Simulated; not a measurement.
# 4 H2O + 1 CH3OH in a periodic box: molecular dynamics, part 3 of 3

The plan is to see how the packed molecules move, order and perhaps react. The start is relaxed first. Runs: 300 steps of 0.5 fs under a Langevin thermostat at 350 K; 200 steps of 0.5 fs under a Langevin thermostat at 350 K. The molecules were packed at random to 0.711 g/cm³.

DFT PBE+D3(BJ), plane waves, PAW, scalar-relativistic, no spin polarisation. Earlier steps stand in the parts before.

## Step 10: Positions and forces

Positions (Å) and forces (eV/Å):

```xyz
18
Lattice="6.241 0.000 0.000 0.000 6.241 0.000 0.000 0.000 6.241" Properties=species:S:1:pos:R:3:forces:R:3 pbc="T T T" time_fs=16.5 T=368 dE=0.1518
O     2.341    5.177    2.362    0.162   -0.136    0.465
H     3.199    5.090    1.890    0.004   -0.153   -0.078
H     1.901    5.966    2.005    0.113   -0.077    0.079
O     4.902    4.342    1.039   -0.708    0.028   -0.236
H     5.207    5.231    0.785    0.488    0.364    0.155
H     4.335    4.173    0.247    0.027   -0.304    0.540
O     1.427    2.420    4.170    0.900   -1.777    1.377
H     1.475    3.272    3.780   -0.089    1.550   -0.982
H     2.312    2.348    4.623   -0.971    0.136   -0.508
O     3.542    4.431    4.949    1.321    0.394   -1.236
H     2.946    4.683    4.204    0.216    0.041    0.071
H     4.436    4.718    4.583   -1.252   -0.438    0.477
C     1.215    5.870    5.751    0.139    0.258   -0.216
O    -0.035    6.530    6.170    1.331   -0.668    0.055
H     1.072    4.813    6.082    0.527    0.748   -0.002
H    -0.081    7.412    5.788    0.215    0.510   -0.285
H     1.355    5.894    4.667   -0.746   -0.053   -0.357
H     2.245    6.339    6.022   -1.683   -0.421    0.679
18
Lattice="6.241 0.000 0.000 0.000 6.241 0.000 0.000 0.000 6.241" Properties=species:S:1:pos:R:3:forces:R:3 pbc="T T T" time_fs=33.5 T=311 dE=0.1025
O     2.343    5.313    2.428    0.364   -1.442    0.698
H     3.119    5.065    1.891    0.287   -0.115    0.003
H     2.123    6.193    2.167   -0.358    1.294   -0.203
O     4.986    4.240    1.169   -1.284   -0.019   -1.204
H     5.618    4.946    0.995    0.336    0.536    0.241
H     4.429    4.318    0.328    0.484   -0.474    1.229
O     1.409    2.327    4.096    0.066   -0.003    0.115
H     1.470    3.256    3.809   -0.229   -0.152   -0.162
H     2.262    2.200    4.545    0.043    0.049   -0.019
O     3.534    4.316    4.939   -0.791   -0.156   -0.407
H     2.949    4.645    4.206    0.380    0.010    0.339
H     4.359    4.749    4.721    0.782    0.305   -0.342
C     1.209    5.921    5.745   -0.020   -1.373    0.854
O     0.053    6.593    6.183   -0.585    1.271   -0.204
H     1.000    4.824    5.976    0.725    0.989   -0.007
H     0.099    7.475    5.734   -0.287   -0.399    0.442
H     1.258    5.984    4.661    0.586    0.260   -0.284
H     2.108    6.307    6.330   -0.526   -0.576   -1.091
18
Lattice="6.241 0.000 0.000 0.000 6.241 0.000 0.000 0.000 6.241" Properties=species:S:1:pos:R:3:forces:R:3 pbc="T T T" time_fs=50.0 T=409 dE=0.2559
O     2.393    5.322    2.491   -0.594    0.203    0.517
H     3.198    4.971    2.103    0.885   -0.212   -0.514
H     2.437    6.289    2.365   -0.053   -0.220    0.078
O     5.035    4.264    1.245    0.588   -1.196    2.285
H     5.861    4.761    1.299   -0.052    0.389   -0.208
H     4.546    4.557    0.510   -0.846    0.804   -1.892
O     1.341    2.253    4.025    0.660   -0.737    0.693
H     1.460    3.166    3.741   -0.049    0.303   -0.128
H     2.136    2.077    4.595   -0.657    0.386   -0.582
O     3.438    4.289    4.993   -0.192    0.371   -1.533
H     2.951    4.556    4.140    0.444   -0.146    1.166
H     4.289    4.718    4.785    0.159   -0.189    0.137
C     1.159    5.907    5.649    2.442   -0.314    1.094
O     0.098    6.652    6.191   -0.051    0.424   -0.481
H     1.196    4.849    5.977   -0.749    0.263   -0.008
H     0.109    7.505    5.691   -0.139   -0.394    0.368
H     1.273    5.943    4.583   -0.595    0.054   -0.912
H     2.218    6.220    6.005   -1.208    0.204   -0.096
18
Lattice="6.241 0.000 0.000 0.000 6.241 0.000 0.000 0.000 6.241" Properties=species:S:1:pos:R:3:forces:R:3 pbc="T T T" time_fs=66.5 T=466 dE=0.3660
O     2.454    5.253    2.478    1.325   -0.516    0.095
H     3.335    4.802    2.194   -1.190    1.150    0.229
H     2.645    6.207    2.627    0.030   -0.609   -0.291
O     5.024    4.347    1.286   -1.606   -0.796   -0.414
H     5.780    4.900    1.361    1.379    1.077    0.366
H     4.613    4.694    0.469   -0.097   -0.194    0.343
O     1.297    2.174    4.017    1.003    0.893    0.701
H     1.495    3.131    3.920   -0.771   -0.108   -0.693
H     2.034    2.069    4.659   -0.176   -0.679   -0.084
O     3.392    4.295    5.011    1.406   -0.711    1.231
H     2.943    4.668    4.261   -0.572    0.760   -1.367
H     4.332    4.532    4.863   -0.437   -0.260   -0.224
C     1.200    5.930    5.604   -1.337   -0.503    1.626
O     0.084    6.668    6.187    0.501   -1.591    0.935
H     1.266    4.962    6.164    0.229    0.765   -0.418
H     0.142    7.455    5.681   -0.447    1.972   -0.823
H     0.869    5.766    4.599    0.534   -0.351   -1.146
H     2.120    6.519    5.705    0.224   -0.294   -0.056
18
Lattice="6.241 0.000 0.000 0.000 6.241 0.000 0.000 0.000 6.241" Properties=species:S:1:pos:R:3:forces:R:3 pbc="T T T" time_fs=83.5 T=276 dE=0.3852
O     2.575    5.137    2.399    1.935   -0.215    0.409
H     3.564    4.817    2.155   -1.936    0.749   -0.014
H     2.669    6.096    2.587   -0.053   -0.376   -0.306
O     4.953    4.402    1.252    0.916    1.081   -0.001
H     5.662    5.103    1.411   -1.106   -0.969   -0.494
H     4.608    4.600    0.341   -0.001    0.027    0.855
O     1.289    2.100    4.119   -1.074   -2.524   -0.461
H     1.179    3.006    3.978    0.028    2.499   -0.368
H     2.037    1.963    4.683    1.072    0.328    0.659
O     3.482    4.306    5.063   -1.056    0.043   -0.053
H     2.981    4.721    4.304    0.511   -0.344    0.210
H     4.385    4.315    4.769    0.978   -0.119   -0.713
C     1.116    5.887    5.523    1.706    0.401    0.808
O     0.178    6.717    6.143   -0.770   -0.046   -0.021
H     1.425    5.099    6.212   -0.660   -0.602   -0.174
H     0.154    7.518    5.587   -0.104    0.195   -0.004
H     0.969    5.637    4.480   -0.919   -0.610   -0.476
H     2.084    6.393    5.454    0.510    0.489    0.145
18
Lattice="6.241 0.000 0.000 0.000 6.241 0.000 0.000 0.000 6.241" Properties=species:S:1:pos:R:3:forces:R:3 pbc="T T T" time_fs=100.0 T=325 dE=0.2339
O     2.600    5.080    2.371    1.001   -1.620   -0.174
H     3.532    4.765    2.008   -1.332    0.707    0.745
H     2.732    5.997    2.575    0.043    1.173    0.021
O     4.961    4.487    1.254    1.735    0.715    1.437
H     5.589    5.269    1.198   -0.824   -0.789   -0.033
H     4.418    4.583    0.488   -0.928    0.064   -1.798
O     1.308    2.049    4.150    0.769    0.048    0.103
H     1.302    2.926    3.748   -0.113    0.285   -0.305
H     2.218    2.007    4.528   -0.641    0.147   -0.143
O     3.528    4.279    5.024   -1.016    0.546   -1.188
H     2.872    4.682    4.319    1.801   -0.906    1.063
H     4.408    4.402    4.625   -0.291   -0.059   -0.203
C     1.086    5.867    5.379   -1.282    0.008    2.010
O     0.174    6.740    6.109    0.394   -0.740   -0.384
H     1.114    4.914    5.889    0.186   -0.300    0.672
H     0.100    7.481    5.480   -0.073    0.413    0.218
H     0.661    5.638    4.442   -0.255    0.061   -1.857
H     2.071    6.287    5.357    0.808    0.249   -0.166
```

Reading of run 2. Against a set 350 K the second half averages 367 K with a spread of 60 K (in equilibrium 18 atoms would scatter by about 67 K, over a far longer run). Over the second half H atoms stand 0.5 Å (root mean square) from where they began, and the farthest move is 1.1 Å.

## Step 11: Outcome

What follows sums up all 3 parts.

| quantity | value |
| --- | --- |
| relaxation of the start | 13 moves, 2.129 eV lower |
| run 1: length | 300 steps of 0.5 fs |
| run 1: temperature, first and last step | 331 and 353 K |
| run 1: temperature, second half | mean 338 K, from 237 to 462 K |
| run 1: potential energy, second half | +39 meV/atom from this run's first step |
| run 1: mean square displacement, second half | H 0.404, C 0.246, O 0.196 Å² |
| run 2: length | 200 steps of 0.5 fs |
| run 2: temperature, first and last step | 331 and 325 K |
| run 2: temperature, second half | mean 367 K, from 274 to 517 K |
| run 2: potential energy, second half | +19 meV/atom from this run's first step |
| run 2: mean square displacement, second half | H 0.296, O 0.094, C 0.041 Å² |

What this shows: Mean temperatures of the second halves: 338 K, 367 K. In the last run: over the second half H atoms stand 0.5 Å (root mean square) from where they began, and the farthest move is 1.1 Å. Averages from a run of 100 fs with 18 atoms are rough. The nuclei move classically, without zero-point motion, which matters most for hydrogen. The settings are cheap ones for dynamics (low accuracy level or one k-point).

Wall time of the runs with 18 atoms in the input: PBE-D3(BJ) relaxation, 23 s; PBE-D3(BJ) dynamics run (2 runs), 2.1 to 5.3 min each. They ran on one thread of Arm Neoverse V1. Launch command: `dft run input.yaml --threads 1 --pin off --max-ram 3072MiB --backend cpu --events-out ev --progress --plain --runs-dir out`. Each time covers all that its run computed. The hosts were shared, so the times are rough. The program was a development build.
